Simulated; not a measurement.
# GaO4: from a guess to a relaxed structure, part 3 of 4

The task: take a trial cell of GaO4 to zero force and stress.

DFT PBE, scalar-relativistic, plane waves, PAW. The steps go on from the part before.

## 5. Another rough relaxation

The end of the coarse run is made exact in the group found at a tolerance of 0.06 Å and reduced to its primitive cell.

input.yaml

```yaml
crystal:
  lattice:
    - [3.5814618548, 0.0, 0.0]
    - [0.0, 3.5814618548, 0.0]
    - [0.0, 0.0, 3.5814618548]
  atoms:
    - { symbol: Ga, position: [0.0, 0.0, 0.0] }
    - { symbol: O, position: [0.0, 0.5, 0.5] }
    - { symbol: O, position: [0.5, 0.0, 0.5] }
    - { symbol: O, position: [0.5, 0.5, 0.0] }
    - { symbol: O, position: [0.5, 0.5, 0.5] }
basis:
  ecutwfc: 420
kpoints:
  mp_grid: { grid: [6, 6, 6] }
hamiltonian:
  xc: pbe
scf:
  occupations: { method: gaussian, width: 0.1 }
  lower_state_search: "off"
output:
  forces: true
  stress: true
  eigenvalues: true
relax:
  adjacent_minimum: "off"
  f_tol: 0.04
  max_steps: 70
  cell: { stress_tol: 0.4 }
```

On the command line:

```console
dft run input.yaml --threads 1 --pin off --max-ram 2560MiB --backend cpu --events-out ev --progress --plain --runs-dir out
```

What it wrote:

```text
Warning: RAYON_NUM_THREADS=1 ignored (pool sized by the plan → 1); use --threads N
Engine: dft, aarch64-unknown-linux-gnu
Pseudopotentials: kind: paw
Pseudopotential: Ga, paw, valence charge 13, recommended cutoff 420 eV (normal), Ga.paw
Pseudopotential: O, paw, valence charge 6, recommended cutoff 420 eV (normal), O.paw
Functional definition: PBE
  parameter kappa = 0.804
  parameter beta = 0.06672455060314922
  exchange = pbe_x(kappa = kappa, mu = beta*pi^2/3)
  correlation = pbe_c(beta = beta)
Crystal: 5 atoms, lattice volume = 45.939 Å³
Basis set: ecut = 420 eV, 895 PW (Γ), exchange–correlation on 48×48×48 points (8 copies of the dense FFT grid, shifted against one another)
Bands: 24, of which v1, the nominal top of the filled ones, is band 19 counted from 1 (18 counted from 0)
Symmetry: 48 space group operations
Space group: Pm-3m (ITA 221), of the structure as read, at distance tolerance 3.6e-5 Å
k-points: 20 of 216
Non-local potential: Ga, projectors of the file, l = 0: 2, l = 1: 2, l = 2: 3, l = 3: 1
Non-local potential: O, projectors of the file, l = 0: 2, l = 1: 2, l = 2: 1
PAW form: soft (Blöchl's): semilocal exchange-correlation on the pseudo side does not see the compensation charge
PAW one-centre angular grid: Ga, 590 points (default); XC on 64 Gauss nodes
PAW one-centre angular grid: O, 110 points (default); XC on 64 Gauss nodes
Initial density: superposition of atomic densities (neutral atoms: chi_scale 0, normalization atom), corrected by the library's trained network
Initial wavefunctions: pseudopotential atomic-orbital guess
Functional: x = pbe(κ = 0.804, μ = 0.2195149727645171), c = pbe(β = 0.06672455060314922)
SCF iter   1: F=—  HF=-6039.150643 eV  |F-HF|=—  |Δ(HF+E_count)|=         —  Δρ=1.52e-2  dr2=9.49e-2  ethr=1.77e-3  ⟨swp⟩=5.0  Hψ=1849  notcnv=0
preconditioner: auto → Kerker (q_TF=auto, 2.632 Å⁻¹)  [metal: Δε(μ)=0.089 eV  Ē_g=13.703 eV  σ=0.100 eV  W_gap=0.43  n_scr=18 (ndim 8)  ℏωp=33.3 eV  f_vac=0.000  D(μ)=1.91/eV (n_scr^D=18)]
SCF iter   2: F=—  HF=-6039.137777 eV  |F-HF|=—  |Δ(HF+E_count)|=   1.29e-2  Δρ=9.26e-3  dr2=3.91e-2  ethr=2.56e-4  ⟨swp⟩=1.0  Hψ=640  notcnv=0
SCF iter   3: F=—  HF=-6039.127589 eV  |F-HF|=—  |Δ(HF+E_count)|=   1.02e-2  Δρ=1.27e-3  dr2=1.57e-3  ethr=1.06e-4  ⟨swp⟩=1.4  Hψ=480  notcnv=0  defer=1
SCF iter   4: F=—  HF=-6039.127137 eV  |F-HF|=—  |Δ(HF+E_count)|=   4.52e-4  Δρ=4.41e-4  dr2=8.71e-5  ethr=4.23e-6  ⟨swp⟩=2.5  Hψ=823  notcnv=0  defer=2
SCF iter   5: F=—  HF=-6039.126216 eV  |F-HF|=—  |Δ(HF+E_count)|=   9.21e-4  Δρ=2.05e-4  dr2=1.96e-5  ethr=2.35e-7  ⟨swp⟩=2.3  Hψ=785  notcnv=0  defer=2
SCF iter   6: F=—  HF=-6039.126198 eV  |F-HF|=—  |Δ(HF+E_count)|=   1.79e-5  Δρ=8.56e-5  dr2=2.56e-6  ethr=5.30e-8  ⟨swp⟩=2.1  Hψ=692  notcnv=0  defer=2
SCF iter   7: F=—  HF=-6039.126199 eV  |F-HF|=—  |Δ(HF+E_count)|=   6.52e-7  Δρ=1.93e-5  dr2=1.76e-7  ethr=6.92e-9  ⟨swp⟩=2.2  Hψ=733  notcnv=0  defer=2
SCF iter   8: F=-6039.126199 eV  HF=-6039.126199 eV  |F-HF|=2.45e-9  |Δ(HF+E_count)|=   2.56e-8  Δρ=3.82e-6  dr2=4.16e-9  ethr=2.70e-10  ⟨swp⟩=6.4  Hψ=1793  notcnv=0
SCF 1 converged in 8 iterations: F = -6039.126199 eV  dr2 = 4.16e-9
relax step   1: F+E_penalty+E_count = -6039.12619894 eV  Δ(F+E_penalty+E_count) = +0.000e0 eV  max|allowed force component| = 7.668e-29 eV/Å  Δτ_max = 0.0000 Å  P = -0.953 GPa  Ω = 45.939 Å³  (8 SCF iters, dr2 threshold 1.00e-7 eV, accepted)
Crystal: 5 atoms, lattice volume = 45.744 Å³
Initial density: handed on by an earlier stage of this run
Initial wavefunctions: those handed on with the density
iter 1 solved again at ethr=7.51e-7 eV; its pass at ethr=3.10e-3 eV (dr2=2.78e-4 eV) is discarded
SCF iter   1: F=—  HF=-6039.129372 eV  |F-HF|=—  |Δ(HF+E_count)|=         —  Δρ=7.83e-4  dr2=2.83e-4  ethr=7.51e-7  ⟨swp⟩=2.1  Hψ=2128  notcnv=0
preconditioner: auto → Resta (q_TF=auto, 2.634 Å⁻¹)  ε∞=6.9  [insulator: Δε(μ)=0.131 eV  Ē_g=13.706 eV  σ=0.100 eV  W_gap=0.57  n_scr=18 (ndim 8)  ℏωp=33.4 eV  f_vac=0.000  D(μ)=1.92/eV (n_scr^D=18)  ε∞_Penn≈6.9]
SCF iter   2: F=—  HF=-6039.128397 eV  |F-HF|=—  |Δ(HF+E_count)|=   9.76e-4  Δρ=4.21e-4  dr2=9.79e-5  ethr=7.51e-7  ⟨swp⟩=1.5  Hψ=604  notcnv=0
SCF iter   3: F=—  HF=-6039.128376 eV  |F-HF|=—  |Δ(HF+E_count)|=   2.01e-5  Δρ=1.21e-4  dr2=9.29e-6  ethr=2.65e-7  ⟨swp⟩=2.2  Hψ=627  notcnv=0
SCF iter   4: F=—  HF=-6039.128372 eV  |F-HF|=—  |Δ(HF+E_count)|=   4.87e-6  Δρ=4.78e-5  dr2=1.21e-6  ethr=2.51e-8  ⟨swp⟩=2.1  Hψ=687  notcnv=0
iter 5 did not close the SCF: its close was put off for the readings that it lacked (scf_convergence_deferred on its scf_iter line)
SCF iter   5: F=-6039.128371 eV  HF=-6039.128371 eV  |F-HF|=1.30e-8  |Δ(HF+E_count)|=   3.05e-7  Δρ=9.00e-6  dr2=2.83e-8  ethr=3.28e-9  ⟨swp⟩=2.9  Hψ=879  notcnv=0
SCF iter   6: F=-6039.128371 eV  HF=-6039.128371 eV  |F-HF|=1.96e-10  |Δ(HF+E_count)|=   5.61e-9  Δρ=1.72e-6  dr2=1.46e-9  ethr=7.66e-11  ⟨swp⟩=1.5  Hψ=1389  notcnv=0
SCF 2 converged in 6 iterations: F = -6039.128371 eV  dr2 = 1.46e-9
relax step   2: F+E_penalty+E_count = -6039.12837132 eV  Δ(F+E_penalty+E_count) = -2.172e-3 eV  max|allowed force component| = 6.626e-30 eV/Å  Δτ_max = 0.0000 Å  P = -0.308 GPa  Ω = 45.744 Å³  energy of the carried Pulay correction = +1.405e-3 eV  (6 SCF iters, dr2 threshold 5.00e-7 eV, accepted)
Initial wavefunctions: pseudopotential atomic-orbital guess (no wavefunctions were taken with the density)
iter 1 solved again at ethr=1.79e-8 eV; its pass at ethr=3.10e-3 eV (dr2=6.62e-6 eV) is discarded
SCF iter   1: F=—  HF=-6039.127085 eV  |F-HF|=—  |Δ(HF+E_count)|=         —  Δρ=8.47e-5  dr2=4.91e-7  ethr=1.79e-8  ⟨swp⟩=3.0  Hψ=3147  notcnv=0
preconditioner: auto → Resta (q_TF=auto, 2.634 Å⁻¹)  ε∞=6.9  [insulator: Δε(μ)=0.133 eV  Ē_g=13.700 eV  σ=0.100 eV  W_gap=0.58  n_scr=18 (ndim 8)  ℏωp=33.4 eV  f_vac=0.000  D(μ)=1.92/eV (n_scr^D=18)  ε∞_Penn≈6.9]
SCF iter   2: F=—  HF=-6039.126160 eV  |F-HF|=—  |Δ(HF+E_count)|=   9.24e-4  Δρ=3.82e-5  dr2=1.05e-7  ethr=1.33e-9  ⟨swp⟩=2.1  Hψ=856  notcnv=0
SCF iter   3: F=—  HF=-6039.126160 eV  |F-HF|=—  |Δ(HF+E_count)|=   1.22e-7  Δρ=9.59e-6  dr2=8.44e-9  ethr=2.82e-10  ⟨swp⟩=2.0  Hψ=854  notcnv=0
iter 4 did not close the SCF: its close was put off for the readings that it lacked (scf_convergence_deferred on its scf_iter line)
SCF iter   4: F=-6039.126160 eV  HF=-6039.126160 eV  |F-HF|=5.07e-10  |Δ(HF+E_count)|=   1.07e-8  Δρ=2.96e-6  dr2=1.56e-9  ethr=2.28e-11  ⟨swp⟩=2.9  Hψ=949  notcnv=0
iter 5 did not close the SCF: its close was put off for the readings that it lacked (scf_convergence_deferred on its scf_iter line)
SCF iter   5: F=-6039.126160 eV  HF=-6039.126160 eV  |F-HF|=1.32e-10  |Δ(HF+E_count)|=  3.28e-10  Δρ=9.59e-7  dr2=9.05e-11  ethr=4.21e-12  ⟨swp⟩=2.0  Hψ=721  notcnv=0
SCF iter   6: F=-6039.126160 eV  HF=-6039.126160 eV  |F-HF|=9.09e-12  |Δ(HF+E_count)|=  1.27e-11  Δρ=3.65e-7  dr2=1.29e-11  ethr=1.00e-12  ⟨swp⟩=2.0  Hψ=1494  notcnv=0
SCF 3 converged in 6 iterations: F = -6039.126160 eV  dr2 = 1.29e-11
relax step   3: F+E_penalty+E_count = -6039.12616045 eV  Δ(F+E_penalty+E_count) = +2.211e-3 eV  max|allowed force component| = 6.689e-30 eV/Å  Δτ_max = 0.0000 Å  P = -0.365 GPa  Ω = 45.744 Å³  stress off target by 3.65e-1 GPa  SCF on the basis re-selected at this cell (its energy is not comparable with the rows above)  (6 SCF iters)
basis re-selected at this cell: Δ(F+E_penalty+E_count) = +2.211e-3 eV, ΔP = -0.057 GPa vs the last step (what re-selecting the basis moved, of the pressure what is left beyond the Pulay correction that the steps carried, after the strain that the cell walked since its last selection, with what the two solves' SCF thresholds leave and, on support functions, any second-order correction that the steps lacked; it is no measure of the basis error at this ecutwfc). This SCF's stress stands 3.65e-1 GPa from its target on what of the cell is left free (relax.cell.stress_tol is 4.00e-1 GPa) and its largest allowed force component is 6.69e-30 eV/Å (relax.f_tol is 4.00e-2 eV/Å): within both
SCF converged after 6 iterations
Free energy (F): -6039.126160 eV
Harris-Foulkes:  -6039.126160 eV  (|F-HF|=9.09e-12)
Internal energy: -6039.116542 eV  (E = F + TS)
E sigma→0 (E₀):  -6039.121351 eV
Entropy (-TS):   -0.009618 eV (-1.924 meV/atom)
Fermi energy:    7.872074 eV
--- Per-component energies (eV) ---
  E_band       = -56.776189
  E_kinetic    = 797.079889
  E_local      = -2702.056582  (includes V_loc(G=0)·N_el)
  E_nonlocal   = 623.261494
  E_hartree    = 1105.072281
  E_xc         = -357.089059
  E_vxc        = -425.558327  (∫ρ·V_xc dr)
  E_paw        = -2621.874737  (= ΣΔE_a)
  E_vpaw       = -559.656185  (= ΣTr[D̂ρ^β])
  E_aug_tail   = 0.008978  (compensation charges beyond the density's cutoff)
  E_ewald      = -2883.518808
  E_smearing   = -0.009618  (= −TS)
  E_closure    = -0.000000  (closes the sum)
  Σ components = -6039.126160   (vs F -6039.126160, Δ=0.00e0)
--- Forces (eV/Å), atoms counted from 1 ---
  atom   1  Ga    -0.00000000     0.00000000     0.00000000
  atom   2  O      0.00000000     0.00000000    -0.00000000
  atom   3  O      0.00000000    -0.00000000     0.00000000
  atom   4  O     -0.00000000     0.00000000     0.00000000
  atom   5  O     -0.00000000    -0.00000000     0.00000000
  max |Σ_I F_I| component: 1.13e-29 eV/Å
--- Stress (GPa, compression-positive) ---
       -0.365161       0.000000       0.000000
        0.000000      -0.365161      -0.000000
       -0.000000      -0.000000      -0.365161
  P = ⅓ Tr σ = -0.3652 GPa (-3.652 kbar)
--- Band table (eV; the first three rows and the last of 20) ---
  k-point 0: bands = ["-14.6469", "-8.4294", "-8.4294", "-6.4978", "-6.4978", "-6.4978", "-6.4265", "-6.4265", "-5.9525", "-0.4462", "-0.4462", "-0.4462", "5.8158", "6.1131", "6.1131", "6.1131", "6.6506", "6.6506", "6.6506", "12.2628", "12.2628", "12.2628", "17.7902", "17.7902"]
  k-point 1: bands = ["-14.5059", "-8.7631", "-8.3933", "-6.5074", "-6.5074", "-6.4974", "-6.4577", "-6.4550", "-6.2084", "-0.3496", "-0.3496", "0.5861", "4.5025", "6.0202", "6.0202", "6.5089", "6.5858", "6.5858", "7.7137", "11.4480", "12.2679", "12.2679", "16.1940", "17.3407"]
  k-point 2: bands = ["-14.1724", "-9.5566", "-8.3168", "-6.5265", "-6.5265", "-6.5244", "-6.5065", "-6.4965", "-6.3720", "-0.1407", "-0.1407", "2.2843", "4.1480", "5.6753", "5.6753", "6.2435", "6.6152", "6.6152", "9.1894", "9.6408", "12.2844", "12.2844", "14.1531", "16.6229"]
  k-point 19: bands = ["-12.2208", "-9.7412", "-9.7412", "-9.7412", "-6.4750", "-6.4750", "-6.3883", "-6.3883", "-6.3883", "2.6361", "2.6361", "2.6361", "5.9068", "5.9068", "5.9068", "5.9741", "6.9375", "6.9375", "7.8404", "7.9853", "7.9853", "7.9853", "16.8748", "16.8748"]
--- Relaxed structure (2 steps of the walk, 2 accepted, 1 SCFs on fresh bases) ---
  F+E_penalty+E_count = -6039.12616045 eV   max|allowed force component| = 6.689e-30 eV/Å   (the final SCF, on the basis selected at the relaxed cell)
  cell:  # Å, volume = 45.7443 Å³
    - [3.57639773857444, -4.81482486096809e-35, -8.024708101613482e-36]
    - [-4.81482486096809e-35, 3.57639773857444, -8.024708101613482e-36]
    - [-8.024708101613482e-36, -8.024708101613482e-36, 3.57639773857444]
  atoms:
    - { symbol: Ga, position: [-3.764247717071805e-35, 1.5012178395464938e-35, 6.497808559231092e-36] }
    - { symbol: O, position: [5.198246847384874e-35, 0.5, 0.5] }
    - { symbol: O, position: [0.5, -1.5236240759576353e-35, 0.5] }
    - { symbol: O, position: [0.5, 0.5, 8.962494564456684e-37] }
    - { symbol: O, position: [0.5, 0.5, 0.5] }
```

It took 3.4 s on 1 thread of Arm Neoverse V2, shared host; peak memory 0.3 GiB.

Relaxation path:

| step | energy from step 1 (eV/cell) | largest force component (eV/Å) | pressure (GPa) | volume (Å³) |
| --- | --- | --- | --- | --- |
| 1 | 0.0000 | 0.0000 | -0.95 | 45.94 |
| 2 | -0.0022 | 0.0000 | -0.31 | 45.74 |
| 3 | 0.0000 | 0.0000 | -0.37 | 45.74 |

Step 1 is the start. Step 3 repeats the geometry before it on a plane-wave basis chosen anew for that cell, so its energy need not be comparable with the rows above.

|  | before | after | change |
| --- | --- | --- | --- |
| a (Å) | 3.581 | 3.576 | -0.1 % |
| b (Å) | 3.581 | 3.576 | -0.1 % |
| c (Å) | 3.581 | 3.576 | -0.1 % |
| volume (Å³/atom) | 9.19 | 9.15 | -0.4 % |
| shortest distance (Å) | 1.791 | 1.788 | -0.1 % |
| space group (0.01 Å) | Pm-3m | Pm-3m | same |

The run keeps the 48 symmetry operations of the start, so it could not have lowered the symmetry.

## 6. Spin check on a coarse mesh

input.yaml

```yaml
crystal:
  lattice:
    - [3.5763977386, 0.0, 0.0]
    - [0.0, 3.5763977386, 0.0]
    - [0.0, 0.0, 3.5763977386]
  atoms:
    - { symbol: Ga, position: [0.0, 0.0, 0.0] }
    - { symbol: O, position: [0.0, 0.5, 0.5], spin: 1.0 }
    - { symbol: O, position: [0.5, 0.0, 0.5], spin: 1.0 }
    - { symbol: O, position: [0.5, 0.5, 0.0], spin: 1.0 }
    - { symbol: O, position: [0.5, 0.5, 0.5], spin: 1.0 }
basis:
  ecutwfc: 420
kpoints:
  mp_grid: { grid: [6, 6, 6] }
hamiltonian:
  xc: pbe
scf:
  occupations: { method: gaussian, width: 0.1 }
  lower_state_search: "off"
output:
  forces: true
  stress: true
  eigenvalues: true
  populations: true
magnetization:
  spin_polarized: true
```

On the command line:

```console
dft run input.yaml --threads 1 --pin off --max-ram 2560MiB --backend cpu --events-out ev --progress --plain --runs-dir out
```

What it wrote, cut to the lines that bear on the results:

```text
[...]
SCF converged after 17 iterations
Magnetization: -0.0000 μB (18.5000 up, 18.5000 down)
Absolute magnetization: 0.0000 μB (∫|ρ↑−ρ↓|, with the PAW one-centre terms)
Spin contamination: 0.0000 ħ² per cell (⟨S²⟩ above its minimum at these occupations)
[...]
        0.000000      -0.365160       0.000000
        0.000000       0.000000      -0.365160
  P = ⅓ Tr σ = -0.3652 GPa (-3.652 kbar)
--- Band table (eV; the first three rows and the last of 40) ---
[... band rows left out ...]
[...]
--- Löwdin populations: 5 sites ---
  site symbol       q [e]    m [muB]
     0     Ga     12.1691     0.0000
     1      O      6.3009    -0.0000
     2      O      6.3009    -0.0000
     3      O      6.3009    -0.0000
     4      O      5.8386    -0.0000
  spilling = 0.002419 (of n_electrons = 37.000000)
```

It took 3.9 s on 1 thread of Arm Neoverse V2, shared host; peak memory 0.3 GiB.

Site by site:

```
atom  Löwdin electrons
 Ga1             12.17
  O2              6.30
  O3              6.30
  O4              6.30
  O5              5.84
```

The same cell is solved with trial moments on O. The largest site moment that stays is 0.00 μB and the cell's total 0.00 μB. The workflow keeps spin only above 0.25 μB on a site, so the next run goes without spin.

[end of part 3 of 4]
